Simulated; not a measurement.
# ThGe2 (AlB2 type): from the first guess to the electronic structure

Task: find the zero-pressure cell of ThGe2 (AlB2 type) and describe its electrons. The start comes from a prototype table, not from a measured structure.

Computed with an electronic-structure code (DFT PBEsol, scalar-relativistic, plane waves, PAW, unless a step's input says otherwise).

3 further runs of the same task are left out: 1 that didn't finish, 2 set aside as unsound or not needed.

## Step 1: The system as given

The structure is hexagonal, space group P6/mmm (No. 191). The conventional cell has a = 4.430 Å, b = 4.430 Å, c = 4.797 Å, α = 90.00°, β = 90.00°, γ = 120.00°. Around Th (site symmetry 6/mmm) lie 12 Ge at 3.51 Å. Ge (site symmetry -6m2) is surrounded by 3 Ge at 2.56 Å.

As a file:

```cif
data_structure
_symmetry_space_group_name_H-M 'P6/mmm'
_symmetry_Int_Tables_number 191
_cell_length_a 4.4303
_cell_length_b 4.4303
_cell_length_c 4.7969
_cell_angle_alpha 90.000
_cell_angle_beta 90.000
_cell_angle_gamma 120.000
_cell_volume 81.54
loop_
_atom_site_label
_atom_site_type_symbol
_atom_site_symmetry_multiplicity
_atom_site_Wyckoff_symbol
_atom_site_fract_x
_atom_site_fract_y
_atom_site_fract_z
_atom_site_occupancy
Th1 Th 1 a 0.00000 0.00000 0.00000 1
Ge1 Ge 2 d 0.33333 0.66667 0.50000 1
```

## Step 2: At the starting volume (PBEsol, 6×6×4 mesh)

input.yaml

```yaml
crystal:
  lattice:
    - [4.4302535247, 0.0, 0.0]
    - [-2.2151267623, 3.8367120975, 0.0]
    - [0.0, 0.0, 4.796910447]
  atoms:
    - { symbol: Th, position: [0.0, 0.0, 0.0] }
    - { symbol: Ge, position: [0.3333333333, 0.6666666667, 0.5] }
    - { symbol: Ge, position: [0.6666666667, 0.3333333333, 0.5] }
basis:
  ecutwfc: 420
  ecutrho_ratio: 4
kpoints:
  mp_grid: { grid: [6, 6, 4] }
hamiltonian:
  xc: pbesol
scf:
  occupations: { method: gaussian, width: 0.05 }
output:
  forces: true
  stress: true
  eigenvalues: true
```

The run is started by

```console
$ dft run input.yaml --threads 4 --pin off --max-ram 4096MiB --backend cpu --events-out ev --progress --plain --runs-dir out
```

Output, shortened:

```text
Warning: RAYON_NUM_THREADS=4 ignored (pool sized by the plan → 4); use --threads N
[...]
Pseudopotentials: kind: paw
Pseudopotential: Th, paw, valence charge 12, recommended cutoff 420 eV (normal), Th.paw
Pseudopotential: Ge, paw, valence charge 14, recommended cutoff 420 eV (normal), Ge.paw
Functional definition: PBEsol
[...]
Crystal: 3 atoms, lattice volume = 81.536 Å³
Basis set: ecut = 420 eV, 1571 PW (Γ), exchange–correlation on 60×60×72 points (8 copies of the dense FFT grid, shifted against one another)
Bands: 24, of which v1, the nominal top of the filled ones, is band 20 counted from 1 (19 counted from 0)
Symmetry: 24 space group operations
Space group: P6/mmm (ITA 191), of the structure as read, at distance tolerance 4.3e-5 Å
[...]
SCF iter   7: F=-21563.750361 eV  HF=-21563.750361 eV  |F-HF|=2.88e-8  |Δ(HF+E_count)|=   1.19e-7  Δρ=5.46e-6  dr2=2.14e-8  ethr=2.50e-10  ⟨swp⟩=6.4  Hψ=2268  notcnv=0
[...]
SCF converged after 7 iterations
Free energy (F): -21563.750361 eV
[...]
E sigma→0 (E₀):  -21563.746611 eV
Entropy (-TS):   -0.007500 eV (-2.500 meV/atom)
Fermi energy:    11.052179 eV
[...]
--- Forces (eV/Å), atoms counted from 1 ---
  atom   1  Th     0.00000000     0.00000000     0.00000000
  atom   2  Ge    -0.00000000     0.00000000     0.00000000
  atom   3  Ge     0.00000000    -0.00000000     0.00000000
[...]
--- Stress (GPa, compression-positive) ---
       -8.110714       0.000000       0.000000
        0.000000      -8.110714       0.000000
        0.000000       0.000000     -18.305094
  P = ⅓ Tr σ = -11.5088 GPa (-115.088 kbar)
--- Band table (eV; the first three rows and the last of 21) ---
[... band rows left out ...]
[...]
```

Run time: 1.5 s. Hardware: 4 threads of Arm Neoverse N1, shared host; peak memory 0.41 GiB.

In short: volume 27.179 Å³/atom, pressure -11.51 GPa, no gap.

## Step 3: Shape and atoms relaxed at this volume (PBEsol, 6×6×4 mesh)

input.yaml: that of step 2 with these lines changed.

```diff
@@ -2,4 +2,4 @@
   lattice:
-    - [4.4302535247, 0.0, 0.0]
-    - [-2.2151267623, 3.8367120975, 0.0]
+    - [4.4302535246, 0.0, 0.0]
+    - [-2.2151267623, 3.8367120976, 0.0]
     - [0.0, 0.0, 4.796910447]
@@ -22 +22,5 @@
   eigenvalues: true
+relax:
+  f_tol: 0.04
+  max_steps: 40
+  cell: { stress_tol: 0.4, fix: [volume] }
```

The run is started by

```console
$ dft run input.yaml --threads 4 --pin off --max-ram 4096MiB --backend cpu --events-out ev --progress --plain --runs-dir out
```

Output:

```text
Warning: RAYON_NUM_THREADS=4 ignored (pool sized by the plan → 4); use --threads N
Engine: dft, aarch64-unknown-linux-gnu
[... 4 set-up lines as earlier in the session ...]
  exchange = pbesol_x
  correlation = pbesol_c
Crystal: 3 atoms, lattice volume = 81.536 Å³
Basis set: ecut = 420 eV, 1571 PW (Γ), exchange–correlation on 60×60×72 points (8 copies of the dense FFT grid, shifted against one another)
Bands: 24, of which v1, the nominal top of the filled ones, is band 20 counted from 1 (19 counted from 0)
[... 2 set-up lines as earlier in the session ...]
k-points: 21 of 144
Non-local potential: Th, projectors of the file, l = 0: 3, l = 1: 2, l = 2: 2, l = 3: 3
Non-local potential: Ge, projectors of the file, l = 0: 2, l = 1: 2, l = 2: 3, l = 3: 1
PAW form: soft (Blöchl's): semilocal exchange-correlation on the pseudo side does not see the compensation charge
PAW frozen core: Th, regenerated for the run's functional, and the local potential with it (the file was generated under x = pbe(κ = 0.804, μ = 0.2195149727645171), c = pbe(β = 0.06672455060314922))
PAW frozen core: Ge, regenerated for the run's functional, and the local potential with it (the file was generated under x = pbe(κ = 0.804, μ = 0.2195149727645171), c = pbe(β = 0.06672455060314922))
PAW one-centre angular grid: Th, 590 points (default); XC on 64 Gauss nodes
PAW one-centre angular grid: Ge, 590 points (default); XC on 64 Gauss nodes
Initial density: superposition of atomic densities (neutral atoms: chi_scale 0, normalization atom), corrected by the library's trained network
Initial wavefunctions: pseudopotential atomic-orbital guess
Functional: x = pbesol(κ = 0.804, μ = 0.12345679012345678), c = pbesol(β = 0.046)
SCF iter   1: F=—  HF=-21563.754996 eV  |F-HF|=—  |Δ(HF+E_count)|=         —  Δρ=3.09e-3  dr2=1.95e-2  ethr=1.77e-3  ⟨swp⟩=4.7  Hψ=1965  notcnv=0
preconditioner: auto → Resta (q_TF=auto, 2.423 Å⁻¹)  ε∞=3.0  [insulator: Δε(μ)=0.059 eV  Ē_g=18.118 eV  σ=0.050 eV  W_gap=0.57  n_scr=20 (ndim 8)  ℏωp=25.3 eV  f_vac=0.000  D(μ)=5.06/eV (n_scr^D=58)  ε∞_Penn≈3.0]
SCF iter   2: F=—  HF=-21563.750776 eV  |F-HF|=—  |Δ(HF+E_count)|=   4.22e-3  Δρ=1.62e-3  dr2=2.78e-3  ethr=4.87e-5  ⟨swp⟩=2.2  Hψ=838  notcnv=0  defer=2
preconditioner: auto → Kerker (q_TF=auto, 2.423 Å⁻¹)  [metal: Δε(μ)=0.026 eV  Ē_g=18.055 eV  σ=0.050 eV  W_gap=0.28  n_scr=20 (ndim 8)  ℏωp=25.3 eV  f_vac=0.000  D(μ)=5.91/eV (n_scr^D=70)]
SCF iter   3: F=—  HF=-21563.750458 eV  |F-HF|=—  |Δ(HF+E_count)|=   3.18e-4  Δρ=9.06e-4  dr2=7.54e-4  ethr=6.94e-6  ⟨swp⟩=3.0  Hψ=998  notcnv=0  defer=2
SCF iter   4: F=—  HF=-21563.750438 eV  |F-HF|=—  |Δ(HF+E_count)|=   2.05e-5  Δρ=3.50e-4  dr2=1.37e-4  ethr=1.88e-6  ⟨swp⟩=2.8  Hψ=831  notcnv=0  defer=2
SCF iter   5: F=—  HF=-21563.750407 eV  |F-HF|=—  |Δ(HF+E_count)|=   3.02e-5  Δρ=9.86e-5  dr2=1.23e-5  ethr=3.42e-7  ⟨swp⟩=2.0  Hψ=900  notcnv=0  defer=2
SCF iter   6: F=—  HF=-21563.750361 eV  |F-HF|=—  |Δ(HF+E_count)|=   4.64e-5  Δρ=2.47e-5  dr2=5.37e-7  ethr=3.07e-8  ⟨swp⟩=2.6  Hψ=842  notcnv=0  defer=2
SCF iter   7: F=-21563.750361 eV  HF=-21563.750361 eV  |F-HF|=2.87e-8  |Δ(HF+E_count)|=   1.19e-7  Δρ=5.46e-6  dr2=2.14e-8  ethr=2.50e-10  ⟨swp⟩=6.5  Hψ=2270  notcnv=0
SCF 1 converged in 7 iterations: F = -21563.750361 eV  dr2 = 2.14e-8
relax step   1: F+E_penalty+E_count = -21563.75036091 eV  Δ(F+E_penalty+E_count) = +0.000e0 eV  max|allowed force component| = 3.947e-16 eV/Å  Δτ_max = 0.0000 Å  P = -11.509 GPa  Ω = 81.536 Å³  fix = [volume]  reactions: volume -11.509 GPa  (7 SCF iters, dr2 threshold 1.00e-7 eV, accepted)
[... 13 lines left out ...]
relax step   2: F+E_penalty+E_count = -21563.98207177 eV  Δ(F+E_penalty+E_count) = -2.317e-1 eV  max|allowed force component| = 4.441e-16 eV/Å  Δτ_max = 0.0000 Å  P = -11.805 GPa  Ω = 81.536 Å³  energy of the carried Pulay correction = +2.162e-5 eV  fix = [volume]  reactions: volume -11.805 GPa  (6 SCF iters, dr2 threshold 3.00e-7 eV, accepted)
[... 10 lines left out ...]
relax step   3: F+E_penalty+E_count = -21564.08922801 eV  Δ(F+E_penalty+E_count) = -1.072e-1 eV  max|allowed force component| = 1.727e-16 eV/Å  Δτ_max = 0.0000 Å  P = -12.180 GPa  Ω = 81.536 Å³  energy of the carried Pulay correction = +4.280e-5 eV  fix = [volume]  reactions: volume -12.180 GPa  (5 SCF iters, dr2 threshold 3.00e-7 eV, accepted)
[... 8 lines left out ...]
relax step   4: F+E_penalty+E_count = -21564.09048354 eV  Δ(F+E_penalty+E_count) = -1.256e-3 eV  max|allowed force component| = 5.181e-16 eV/Å  Δτ_max = 0.0000 Å  P = -12.196 GPa  Ω = 81.536 Å³  energy of the carried Pulay correction = +4.448e-5 eV  fix = [volume]  reactions: volume -12.196 GPa  (4 SCF iters, dr2 threshold 3.00e-7 eV, accepted)
[... 10 lines left out ...]
relax step   5: F+E_penalty+E_count = -21564.09088529 eV  Δ(F+E_penalty+E_count) = -4.018e-4 eV  max|allowed force component| = 4.441e-16 eV/Å  Δτ_max = 0.0000 Å  P = -12.172 GPa  Ω = 81.536 Å³  fix = [volume]  reactions: volume -12.172 GPa  stress off target by 2.16e-1 GPa on what of the cell is left free  SCF on the basis re-selected at this cell (its energy is not comparable with the rows above)  (5 SCF iters)
basis re-selected at this cell: Δ(F+E_penalty+E_count) = -4.018e-4 eV, ΔP = +0.024 GPa vs the last step (what re-selecting the basis moved, of the pressure what is left beyond the Pulay correction that the steps carried, after the strain that the cell walked since its last selection, with what the two solves' SCF thresholds leave and, on support functions, any second-order correction that the steps lacked; it is no measure of the basis error at this ecutwfc). The dense FFT grid was sized anew with the basis: this SCF ran on 32×32×30 points, the steps before it on 30×30×36, so part of this shift can come from that change (see relax.cell in the input reference). This SCF's stress stands 2.16e-1 GPa from its target on what of the cell is left free (relax.cell.stress_tol is 4.00e-1 GPa) and its largest allowed force component is 4.44e-16 eV/Å (relax.f_tol is 4.00e-2 eV/Å): within both
SCF converged after 5 iterations
Free energy (F): -21564.090885 eV
Harris-Foulkes:  -21564.090885 eV  (|F-HF|=3.64e-12)
Internal energy: -21564.089212 eV  (E = F + TS)
E sigma→0 (E₀):  -21564.090048 eV
Entropy (-TS):   -0.001674 eV (-0.558 meV/atom)
Fermi energy:    10.878293 eV
--- Per-component energies (eV) ---
  E_band       = -287.657810
  E_kinetic    = 438.812272
  E_local      = -5356.564916  (includes V_loc(G=0)·N_el)
  E_nonlocal   = 995.418148
  E_hartree    = 2302.305127
  E_xc         = -532.630396
  E_vxc        = -302.829341  (∫ρ·V_xc dr)
  E_paw        = -15828.097051  (= ΣΔE_a)
  E_vpaw       = -667.105323  (= ΣTr[D̂ρ^β])
  E_aug_tail   = 0.000655  (compensation charges beyond the density's cutoff)
  E_ewald      = -3585.306252
  E_core_change = 1.973201  (= ΣΔE_core)
  E_smearing   = -0.001674  (= −TS)
  E_closure    = 0.000000  (closes the sum)
  Σ components = -21564.090885   (vs F -21564.090885, Δ=0.00e0)
--- Forces (eV/Å), atoms counted from 1 ---
  atom   1  Th     0.00000000    -0.00000000     0.00000000
  atom   2  Ge    -0.00000000     0.00000000    -0.00000000
  atom   3  Ge     0.00000000    -0.00000000     0.00000000
  max |Σ_I F_I| component: 1.85e-16 eV/Å
--- Stress (GPa, compression-positive) ---
      -12.063689       0.000000       0.000000
        0.000000     -12.063689       0.000000
        0.000000       0.000000     -12.388408
  P = ⅓ Tr σ = -12.1719 GPa (-121.719 kbar)
--- Band table (eV; the first three rows and the last of 21) ---
  k-point 0: bands = ["-29.5989", "-13.4038", "-13.4038", "-13.3473", "-13.3421", "-13.3421", "-13.3413", "-13.3413", "-13.2881", "-13.2881", "-13.2513", "-7.2896", "-7.2896", "-7.2040", "0.0528", "6.7069", "8.1599", "8.1599", "9.5627", "9.8285", "11.3389", "11.3389", "12.1376", "12.1376"]
  k-point 1: bands = ["-29.5958", "-13.4037", "-13.4037", "-13.3463", "-13.3426", "-13.3426", "-13.3409", "-13.3409", "-13.2889", "-13.2889", "-13.2503", "-7.3597", "-7.2755", "-7.2755", "0.4812", "6.9340", "7.3635", "8.4609", "8.4609", "10.5676", "10.5676", "11.1712", "11.7297", "11.8937"]
  k-point 2: bands = ["-29.5927", "-13.4037", "-13.4037", "-13.3452", "-13.3431", "-13.3431", "-13.3404", "-13.3404", "-13.2896", "-13.2896", "-13.2492", "-7.5061", "-7.2613", "-7.2613", "0.9818", "6.1176", "7.2167", "8.8818", "8.8818", "9.9991", "9.9991", "11.0119", "11.3699", "11.3699"]
  k-point 20: bands = ["-29.5885", "-13.4652", "-13.3958", "-13.3958", "-13.3503", "-13.3174", "-13.3174", "-13.2809", "-13.2763", "-13.2717", "-13.2717", "-7.4173", "-7.3740", "-7.3740", "2.3861", "2.3861", "7.6651", "8.8114", "8.8114", "11.3625", "11.3625", "11.5272", "12.0810", "12.3599"]
--- Relaxed structure (4 steps of the walk, 4 accepted, 1 SCFs on fresh bases) ---
  F+E_penalty+E_count = -21564.09088529 eV   max|allowed force component| = 4.441e-16 eV/Å   (the final SCF, on the basis selected at the relaxed cell)
  cell:  # Å, volume = 81.5360 Å³
    - [4.666691328036105, -2.459589390772686e-34, 5.247124033648397e-34]
    - [-2.3333456640180525, 4.041473241699805, -3.6001225870725165e-18]
    - [5.681386844715013e-34, -4.501110640909428e-18, 4.323153123432556]
  atoms:
    - { symbol: Th, position: [-8.484930498979929e-35, 1.3943723857949855e-34, -1.188660516220949e-50] }
    - { symbol: Ge, position: [0.3333333333333333, 0.6666666666666666, 0.5] }
    - { symbol: Ge, position: [0.6666666666666664, 0.3333333333333333, 0.5] }
```

Wall time 7.5 s (4 threads of Arm Neoverse N1, shared host); peak memory 0.43 GiB.

The steps of the relaxation:

```csv
step,energy from step 1 (meV/atom),largest force component (eV/Å),pressure (GPa),volume (Å³/atom)
1,0.0,0.000,-11.51,27.179
2,-77.2,0.000,-11.81,27.179
3,-113.0,0.000,-12.18,27.179
4,-113.4,0.000,-12.20,27.179
5,-113.5,0.000,-12.17,27.179
```

Step 1 is the start. Step 5 repeats the geometry before it on a plane-wave basis chosen anew for the final cell, which shifts the energy by -0.1 meV/atom.

In short: volume 27.179 Å³/atom, pressure -12.17 GPa, a metal on this mesh.

(Continued in part 2 of 4.)
